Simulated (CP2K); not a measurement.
**SiCNCl2F (SMILES N#C[Si](F)(Cl)Cl) at PBE/DZVP-MOLOPT-SR-GTH (core potential)**

What is the vertical ionisation energy of SiCNCl2F at PBE/DZVP-MOLOPT-SR-GTH (core potential)? 

Program for the calculation: CP2K 2026.2.

3 further runs of the same task are left out: 2 that didn't finish, 1 set aside as unsound or not needed. Runs told in other sessions of the task aren't counted.

### 1 Starting point

SiCNCl2F has 6 atoms, charge 0, and is taken as a singlet. As SMILES, `N#C[Si](F)(Cl)Cl`. The coordinates come from a PBE0-D4/def2-TZVP relaxation.

Bond lengths: N1–C2 1.151 Å, C2–Si3 1.830 Å, Si3–F4 1.572 Å, Si3–Cl5 2.006 Å, Si3–Cl6 2.006 Å. Angles: N1–C2–Si3 179.1°, C2–Si3–F4 107.4°, C2–Si3–Cl5 109.0°, C2–Si3–Cl6 109.0°, F4–Si3–Cl5 109.6°, F4–Si3–Cl6 109.6°, Cl5–Si3–Cl6 112.0°.

### 2 A single-point energy at PBE/DZVP-MOLOPT-SR-GTH (core potential)

The input, calc.inp:

```
&GLOBAL
 PROJECT calc
 RUN_TYPE ENERGY
 PRINT_LEVEL MEDIUM
&END GLOBAL

&FORCE_EVAL
 METHOD QUICKSTEP
 &DFT
  BASIS_SET_FILE_NAME BASIS_MOLOPT
  POTENTIAL_FILE_NAME GTH_POTENTIALS
  CHARGE 0
  MULTIPLICITY 1
  &QS
   METHOD GPW
   EPS_DEFAULT 1.0E-10
  &END QS
  &MGRID
   CUTOFF 400
   REL_CUTOFF 50
   NGRIDS 4
  &END MGRID
  &POISSON
   PERIODIC NONE
   POISSON_SOLVER MULTIPOLE
  &END POISSON
  &SCF
   SCF_GUESS ATOMIC
   EPS_SCF 1.0E-06
   MAX_SCF 50
   &OT ON
    MINIMIZER DIIS
    PRECONDITIONER FULL_SINGLE_INVERSE
   &END OT
   &OUTER_SCF
    EPS_SCF 1.0E-06
    MAX_SCF 5
   &END OUTER_SCF
  &END SCF
  &XC
   &XC_FUNCTIONAL PBE
   &END XC_FUNCTIONAL
  &END XC
  &PRINT
   &MOMENTS
    PERIODIC F
    REFERENCE COM
    MAX_MOMENT 1
   &END MOMENTS
   &MO_CUBES
    NLUMO 1
    NHOMO -1
    WRITE_CUBE F
   &END MO_CUBES
   &HIRSHFELD OFF
   &END HIRSHFELD
  &END PRINT
 &END DFT
 &SUBSYS
  &CELL
   ABC [angstrom] 10.2 9.8 9.9
   PERIODIC NONE
  &END CELL
  &COORD
   UNIT bohr
   N      3.3119340    -2.5719173     2.1055328
   C      1.7444062    -1.4424280     1.1071905
   Si    -0.7216864     0.3974094    -0.4712977
   F     -2.7807320    -1.5153714    -1.4339242
   Cl     0.7991652     2.2243966    -3.4251286
   Cl    -2.2735295     2.7867791     2.0301328
  &END COORD
  &TOPOLOGY
   &CENTER_COORDINATES
   &END CENTER_COORDINATES
  &END TOPOLOGY
  &KIND N
   BASIS_SET DZVP-MOLOPT-SR-GTH-q5
   POTENTIAL GTH-PBE-q5
  &END KIND
  &KIND C
   BASIS_SET DZVP-MOLOPT-SR-GTH-q4
   POTENTIAL GTH-PBE-q4
  &END KIND
  &KIND Si
   BASIS_SET DZVP-MOLOPT-SR-GTH-q4
   POTENTIAL GTH-PBE-q4
  &END KIND
  &KIND F
   BASIS_SET DZVP-MOLOPT-SR-GTH-q7
   POTENTIAL GTH-PBE-q7
  &END KIND
  &KIND Cl
   BASIS_SET DZVP-MOLOPT-SR-GTH-q7
   POTENTIAL GTH-PBE-q7
  &END KIND
 &END SUBSYS
&END FORCE_EVAL
```

Command:

```
$ OMP_NUM_THREADS=1 cp2k.psmp calc.inp > calc.out
```

What it wrote, shortened:

```text
CP2K| version string:                                       CP2K version 2026.2
[...]
 GLOBAL| Method name                                                        CP2K
[...]
 GLOBAL| Run type                                                         ENERGY
[...]
 DFT| Spin restricted Kohn-Sham (RKS) calculation                            RKS
 DFT| Multiplicity                                                             1
[...]
 DFT| Charge                                                                   0
[...]
 FUNCTIONAL| PBE:
 QS| Method:                                                                 GPW
[...]
 QS| Density cutoff [a.u.]:                                                200.0
[...]
 QS| Relative density cutoff [a.u.]:                                        25.0
[...]
                             - Atoms:                                          6
[...]
                             - Spherical basis functions:                     78
[...]
 Number of electrons:                                                         34
[...]
     1 OT DIIS     0.80E-01    1.7     0.14750841       -71.8164062135 -7.18E+01
[...]
    25 OT DIIS     0.80E-01    1.9     0.00000075       -73.8817869322 -1.80E-10
  *** SCF run converged in    25 steps ***
[...]
  Overlap energy of the core charge distribution:               0.00000783266768
  Self energy of the core charge distribution:               -180.18358751174634
  Core Hamiltonian energy:                                     47.25587291343588
  Hartree energy:                                              74.98311523287811
  Exchange-correlation energy:                                -15.93719539948520
  Total energy:                                               -73.88178693224987
[...]
                     Mulliken Population Analysis
 #  Atom  Element  Kind  Atomic population                           Net charge
       1     N        1          5.341354                             -0.341354
       2     C        2          3.732358                              0.267642
       3     Si       3          3.640662                              0.359338
       4     F        4          7.243860                             -0.243860
       5     Cl       5          7.020800                             -0.020800
       6     Cl       5          7.020965                             -0.020965
 # Total charge                             34.000000                 -0.000000
[...]
  Dipole moment [Debye]
    X= -0.1266917E+01 Y=  0.1844800E+01 Z= -0.9101400E+00  Total=      2.4159302
[...]
 HOMO - LUMO gap [eV] :    6.269724
 ENERGY| Total FORCE_EVAL ( QS ) energy [hartree]            -73.881786932249867
[...]
```

Run time: 46 s. Hardware: 1 thread of Arm Neoverse V1, shared host; peak memory 0.75 GiB.

### 3 The doublet cation

The input, qs.inp:

```
&FORCE_EVAL
   METHOD Quickstep
   &DFT
      BASIS_SET_FILE_NAME BASIS_MOLOPT
      POTENTIAL_FILE_NAME GTH_POTENTIALS
      CHARGE 1
      MULTIPLICITY 2
      LSD T
      &QS
         METHOD GPW
         EPS_DEFAULT 1.0E-10
      &END QS
      &MGRID
         CUTOFF 400
         REL_CUTOFF 50
         NGRIDS 4
      &END MGRID
      &POISSON
         PERIODIC NONE
         POISSON_SOLVER MULTIPOLE
      &END POISSON
      &SCF
         SCF_GUESS ATOMIC
         EPS_SCF 1.0E-05
         MAX_SCF 40
         &OT ON
            MINIMIZER DIIS
            PRECONDITIONER FULL_ALL
         &END OT
         &OUTER_SCF
            EPS_SCF 1.0E-05
            MAX_SCF 2
         &END OUTER_SCF
      &END SCF
      &XC
         &XC_FUNCTIONAL PBE
         &END XC_FUNCTIONAL
      &END XC
      &PRINT
         &MOMENTS
            PERIODIC F
            REFERENCE COM
            MAX_MOMENT 1
         &END MOMENTS
         &MO_CUBES
            NLUMO 2
            NHOMO -1
            WRITE_CUBE F
         &END MO_CUBES
         &HIRSHFELD OFF
         &END HIRSHFELD
      &END PRINT
   &END DFT
   &SUBSYS
      &CELL
         ABC [angstrom] 10.2 9.8 9.9
         PERIODIC NONE
      &END CELL
      &COORD
         N      1.752600    -1.361000     1.114200
         C      0.923100    -0.763300     0.585900
         Si    -0.381900     0.210300    -0.249400
         F     -1.471500    -0.801900    -0.758800
         Cl     0.422900     1.177100    -1.812500
         Cl    -1.203100     1.474700     1.074300
      &END COORD
      &TOPOLOGY
         &CENTER_COORDINATES
         &END CENTER_COORDINATES
      &END TOPOLOGY
      &KIND N
         BASIS_SET DZVP-MOLOPT-SR-GTH-q5
         POTENTIAL GTH-PBE-q5
      &END KIND
      &KIND C
         BASIS_SET DZVP-MOLOPT-SR-GTH-q4
         POTENTIAL GTH-PBE-q4
      &END KIND
      &KIND Si
         BASIS_SET DZVP-MOLOPT-SR-GTH-q4
         POTENTIAL GTH-PBE-q4
      &END KIND
      &KIND F
         BASIS_SET DZVP-MOLOPT-SR-GTH-q7
         POTENTIAL GTH-PBE-q7
      &END KIND
      &KIND Cl
         BASIS_SET DZVP-MOLOPT-SR-GTH-q7
         POTENTIAL GTH-PBE-q7
      &END KIND
   &END SUBSYS
&END FORCE_EVAL

&GLOBAL
   PROJECT_NAME qs
   RUN_TYPE ENERGY
   PRINT_LEVEL MEDIUM
&END GLOBAL
```

Command:

```
$ OMP_NUM_THREADS=1 cp2k.psmp -i qs.inp > qs.out 2>&1
```

What it wrote, shortened:

```text
CP2K| version string:                                       CP2K version 2026.2
[...]
 GLOBAL| Method name                                                        CP2K
[...]
 GLOBAL| Run type                                                         ENERGY
[...]
 DFT| Spin unrestricted (spin-polarized) Kohn-Sham calculation               UKS
 DFT| Multiplicity                                                             2
[...]
 DFT| Charge                                                                   1
[...]
 FUNCTIONAL| PBE:
 QS| Method:                                                                 GPW
[...]
 QS| Density cutoff [a.u.]:                                                200.0
[...]
 QS| Relative density cutoff [a.u.]:                                        25.0
[...]
                             - Atoms:                                          6
[...]
                             - Spherical basis functions:                     78
[...]
 Number of electrons:                                                         17
[...]
     1 OT DIIS     0.15E+00    2.9     0.07290994       -71.3785367428 -7.14E+01
[...]
     8 OT DIIS     0.15E+00    3.3     0.00000967       -73.4534253831 -3.50E-07
  *** SCF run converged in     8 steps ***
[...]
  Overlap energy of the core charge distribution:               0.00000783266467
  Self energy of the core charge distribution:               -180.18358751174634
  Core Hamiltonian energy:                                     46.86765207195022
  Hartree energy:                                              75.43699117691067
  Exchange-correlation energy:                                -15.57448895288940
  Total energy:                                               -73.45342538311020
[...]
  Dipole moment [Debye]
    X=  0.2058523E+00 Y=  0.2106956E+01 Z=  0.3684739E-02  Total=      2.1169913
[...]
 HOMO - LUMO gap [eV] :    0.101458
 ENERGY| Total FORCE_EVAL ( QS ) energy [hartree]            -73.453425383110201
[...]
```

Run time: 4.8 min. Hardware: 1 thread of Arm Neoverse V1, shared host; peak memory 0.95 GiB.

### 4 What came out

At PBE/DZVP-MOLOPT-SR-GTH (core potential):

| quantity | value |
| --- | --- |
| singlet SiCNCl2F: total energy | -73.88179 Eh |
| singlet SiCNCl2F: dipole moment | 2.42 D |
| singlet SiCNCl2F: HOMO energy | -8.68 eV |
| singlet SiCNCl2F: LUMO energy | -2.41 eV |
| singlet SiCNCl2F: HOMO–LUMO gap | 6.27 eV |
| doublet cation: total energy | -73.45343 Eh |
| doublet cation: HOMO energy (highest over α and β) | -14.70 eV |
| doublet cation: LUMO energy (lowest over α and β) | -14.60 eV |
| doublet cation: ⟨S²⟩ | 0.753 |
| vertical ionisation energy (to the doublet cation) | 11.656 eV |

The vertical ionisation energy comes to 11.66 eV (269 kcal/mol). The negative HOMO energy of the first species, 8.68 eV, lies 2.98 eV below that difference.
